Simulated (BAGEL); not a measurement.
**C4H4Al− (SMILES C#[C][AlH2-][C]#C) at B3LYP/6-31G(d) (density fitting with qzvpp-jkfit, spherical functions)**

What is the energy change on altering one bond length of C4H4Al− at B3LYP/6-31G* (density fitting with qzvpp-jkfit, spherical functions)? 

Program for the calculation: BAGEL 1.2.2.

6 further runs of the same task are left out: 6 that didn't finish.

**1. The system as given**

The species is C4H4Al− (9 atoms), meant as a singlet with charge -1. SMILES: `C#[C][AlH2-][C]#C`. The shape comes from GFN2-xTB, which is rough for such elements, and wasn't checked as a minimum.

Bond lengths: C1–C2 1.211 Å, C2–Al3 2.010 Å, Al3–C4 2.010 Å, C4–C5 1.211 Å, C1–H6 1.061 Å, Al3–H7 1.616 Å, Al3–H8 1.617 Å, C5–H9 1.061 Å. Angles: C1–C2–Al3 179.6°, C2–Al3–C4 109.0°, Al3–C4–C5 179.2°, C2–C1–H6 179.8°, C2–Al3–H7 109.8°, C2–Al3–H8 109.8°, C4–Al3–H7 109.7°, C4–Al3–H8 109.6°, C4–C5–H9 179.8°, H7–Al3–H8 108.8°.

**2. A single-point energy at B3LYP/6-31G(d) (density fitting with qzvpp-jkfit, spherical functions)**

File calc.json:

```json
{ "bagel": [

{
  "title": "molecule",
  "basis": "6-31gs.json",
  "df_basis": "qzvpp-jkfit",
  "angstrom": true,
  "geometry": [
    { "atom": "C", "xyz": [    2.315700,   -0.126510,    1.495530 ] },
    { "atom": "C", "xyz": [    1.529280,   -0.208520,    0.577820 ] },
    { "atom": "Al", "xyz": [    0.213810,   -0.336960,   -0.936580 ] },
    { "atom": "C", "xyz": [   -1.580070,    0.311780,   -0.303310 ] },
    { "atom": "C", "xyz": [   -2.668420,    0.690800,    0.070020 ] },
    { "atom": "H", "xyz": [    3.002730,   -0.051650,    2.301140 ] },
    { "atom": "H", "xyz": [    0.715230,    0.569300,   -2.177270 ] },
    { "atom": "H", "xyz": [    0.091940,   -1.872170,   -1.428600 ] },
    { "atom": "H", "xyz": [   -3.620210,    1.023930,    0.401240 ] }
  ]
},
{ "title": "ks", "xc_func": "b3lyp", "charge": -1 },
{ "title": "print", "file": "orbitals.molden", "orbitals": true }

]}
```

The basis set 6-31G* is read from a file made from the Basis Set Exchange's data (not shown).

Started as:

```bash
BAGEL_NUM_THREADS=1 BAGEL calc.json > calc.out
```

What it wrote:

```text
* using 1 threads per process

  ===============================================================
  ===============================================================

  *** Geometry ***

  { "atom" : "C", "xyz" : [      4.376039,     -0.239069,      2.826142 ] },
  { "atom" : "C", "xyz" : [      2.889920,     -0.394046,      1.091922 ] },
  { "atom" : "Al", "xyz" : [      0.404042,     -0.636762,     -1.769880 ] },
  { "atom" : "C", "xyz" : [     -2.985900,      0.589179,     -0.573173 ] },
  { "atom" : "C", "xyz" : [     -5.042583,      1.305423,      0.132319 ] },
  { "atom" : "H", "xyz" : [      5.674337,     -0.097604,      4.348524 ] },
  { "atom" : "H", "xyz" : [      1.351589,      1.075821,     -4.114444 ] },
  { "atom" : "H", "xyz" : [      0.173741,     -3.537889,     -2.699663 ] },
  { "atom" : "H", "xyz" : [     -6.841205,      1.934947,      0.758234 ] },

  Number of auxiliary basis functions:      500

  Since a DF basis is specified, we compute 2- and 3-index integrals:
    o Being stored without compression. Storage requirement is 0.027 GB

  Number of basis functions:       82
  Number of electrons      :       41

    * METHOD: MOLECULE                             0.27

  *** Kohn-Sham DFT ***

    * Removing 14664 points whose weight is below 1.00e-10
    * Grid points: 119490

  === Nuclear Repulsion ===
   147.2477903932

       - DIIS with orbital gradients will be used.

  === KS iteration (b3lyp / 6-31gs.json) ===
      0       -365.39985711          0.13098363           0.37
      1       -299.59053783          0.18365088           0.35
      2       -341.16590737          0.09225896           0.36
      3       -323.01530515          0.18284884           0.35
      4       -386.86135410          0.10388361           0.35
      5       -382.91855107          0.09885693           0.36
      6       -384.52213416          0.09959713           0.35
      7       -385.63905075          0.11016783           0.35
      8       -375.21901555          0.13518414           0.35
      9       -395.16312603          0.06393064           0.35
     10       -395.90164609          0.04725306           0.35
     11       -389.96025306          0.06952270           0.35
     12       -390.59821847          0.06718536           0.35
     13       -396.87029001          0.02525144           0.36
     14       -397.17814820          0.00537764           0.35
     15       -397.18502103          0.00341844           0.35
     16       -397.18656671          0.00310470           0.36
     17       -397.19050668          0.00050028           0.35
     18       -397.19065897          0.00012828           0.36
     19       -397.19066693          0.00007342           0.35
     20       -397.19066911          0.00001746           0.35
     21       -397.19066927          0.00000377           0.35
     22       -397.19066928          0.00000243           0.35
     23       -397.19066928          0.00000067           0.35
     24       -397.19066928          0.00000046           0.35
     25       -397.19066928          0.00000008           0.35
     26       -397.19066928          0.00000007           0.35
     27       -397.19066928          0.00000001           0.35
     28       -397.19066928          0.00000001           0.36
    * SCF iteration converged.

    * Permanent dipole moment:
           (    0.254901,    -0.412723,    -1.142945) a.u.

    * METHOD: KS                                  10.90

    * METHOD: PRINT                                0.02

  ===============================================================
```

Wall time 11 s (1 thread of Arm Neoverse V1, shared host); peak memory 0.46 GiB.

**3. The distorted shape at the same level**

File dft.json:

```json
{ "bagel": [

{
  "title": "molecule",
  "basis": "6-31gs.json",
  "df_basis": "qzvpp-jkfit",
  "angstrom": true,
  "geometry": [
    { "atom": "C", "xyz": [    3.077101,   -0.393003,    1.230565 ] },
    { "atom": "C", "xyz": [    2.290681,   -0.475013,    0.312855 ] },
    { "atom": "Al", "xyz": [    0.975211,   -0.603453,   -1.201545 ] },
    { "atom": "C", "xyz": [   -0.818669,    0.045287,   -0.568275 ] },
    { "atom": "C", "xyz": [   -1.907019,    0.424307,   -0.194945 ] },
    { "atom": "H", "xyz": [    3.764131,   -0.318143,    2.036175 ] },
    { "atom": "H", "xyz": [    1.476631,    0.302807,   -2.442235 ] },
    { "atom": "H", "xyz": [    0.853341,   -2.138663,   -1.693565 ] },
    { "atom": "H", "xyz": [   -3.620210,    1.023930,    0.401240 ] }
  ]
},
{
  "title": "ks",
  "xc_func": "b3lyp",
  "charge": -1
},
{
  "title": "print",
  "file": "orbitals.molden",
  "orbitals": true
}

]}
```

The basis set 6-31G* is read from a file made from the Basis Set Exchange's data (not shown).

Started as:

```bash
BAGEL_NUM_THREADS=1 BAGEL dft.json > dft.out
```

What it wrote:

```text
* using 1 threads per process

  ===============================================================
  ===============================================================

  *** Geometry ***

  { "atom" : "C", "xyz" : [      5.814878,     -0.742668,      2.325431 ] },
  { "atom" : "C", "xyz" : [      4.328760,     -0.897644,      0.591210 ] },
  { "atom" : "Al", "xyz" : [      1.842882,     -1.140361,     -2.270591 ] },
  { "atom" : "C", "xyz" : [     -1.547060,      0.085580,     -1.073884 ] },
  { "atom" : "C", "xyz" : [     -3.603744,      0.801824,     -0.368393 ] },
  { "atom" : "H", "xyz" : [      7.113177,     -0.601203,      3.847813 ] },
  { "atom" : "H", "xyz" : [      2.790428,      0.572222,     -4.615155 ] },
  { "atom" : "H", "xyz" : [      1.612581,     -4.041487,     -3.200374 ] },
  { "atom" : "H", "xyz" : [     -6.841205,      1.934947,      0.758234 ] },

  Number of auxiliary basis functions:      500

  Since a DF basis is specified, we compute 2- and 3-index integrals:
    o Being stored without compression. Storage requirement is 0.027 GB

  Number of basis functions:       82
  Number of electrons      :       41

    * METHOD: MOLECULE                             0.26

  *** Kohn-Sham DFT ***

    * Removing 13968 points whose weight is below 1.00e-10
    * Grid points: 120186

  === Nuclear Repulsion ===
   145.1016063326

       - DIIS with orbital gradients will be used.

  === KS iteration (b3lyp / 6-31gs.json) ===
      0       -365.84528252          0.13003377           0.35
      1       -299.49920118          0.18807697           0.34
      2       -345.26880079          0.10993783           0.34
      3       -379.01912354          0.12928832           0.34
      4       -385.44351039          0.08961939           0.35
      5       -377.94249376          0.09106626           0.35
      6       -394.53631729          0.05021056           0.35
      7       -392.20281784          0.06603804           0.35
      8       -393.78964071          0.07704056           0.35
      9       -396.88835743          0.01575884           0.35
     10       -396.97559874          0.01243407           0.35
     11       -397.03241975          0.00549532           0.35
     12       -397.03262410          0.00576015           0.35
     13       -397.04657730          0.00071540           0.35
     14       -397.04685115          0.00022937           0.35
     15       -397.04688482          0.00004460           0.35
     16       -397.04688599          0.00002383           0.35
     17       -397.04688624          0.00000896           0.35
     18       -397.04688628          0.00000117           0.36
     19       -397.04688628          0.00000143           0.35
     20       -397.04688628          0.00000039           0.35
     21       -397.04688628          0.00000005           0.35
     22       -397.04688628          0.00000003           0.34
     23       -397.04688628          0.00000004           0.34
     24       -397.04688628          0.00000001           0.35
     25       -397.04688628          0.00000001           0.35
    * SCF iteration converged.

    * Permanent dipole moment:
           (   -0.008924,    -0.326679,    -1.073966) a.u.

    * METHOD: KS                                   9.70

    * METHOD: PRINT                                0.02

  ===============================================================
```

Wall time 10 s (1 thread of Arm Neoverse V1, shared host); peak memory 0.46 GiB.

**4. Results**

At B3LYP/6-31G* (density fitting with qzvpp-jkfit, spherical functions):

| quantity | value |
| --- | --- |
| first shape: total energy | -397.19067 Eh |
| first shape: HOMO energy | -2.09 eV |
| first shape: LUMO energy | 5.21 eV |
| first shape: HOMO–LUMO gap (to an unbound level, set by the basis) | 7.30 eV |
| distorted shape: total energy | -397.04689 Eh |
| distorted shape: HOMO energy | -2.24 eV |
| distorted shape: LUMO energy | 0.68 eV |
| distorted shape: HOMO–LUMO gap (to an unbound level, set by the basis) | 2.92 eV |
| energy change with the C5–H9 bond stretched from 1.061 to 1.910 Å | 3.913 eV |

What this shows: With the C5–H9 bond stretched from 1.061 to 1.910 Å the energy rises by 3.91 eV (90 kcal/mol). The first shape isn't relaxed at this level, so the change isn't measured from a minimum.
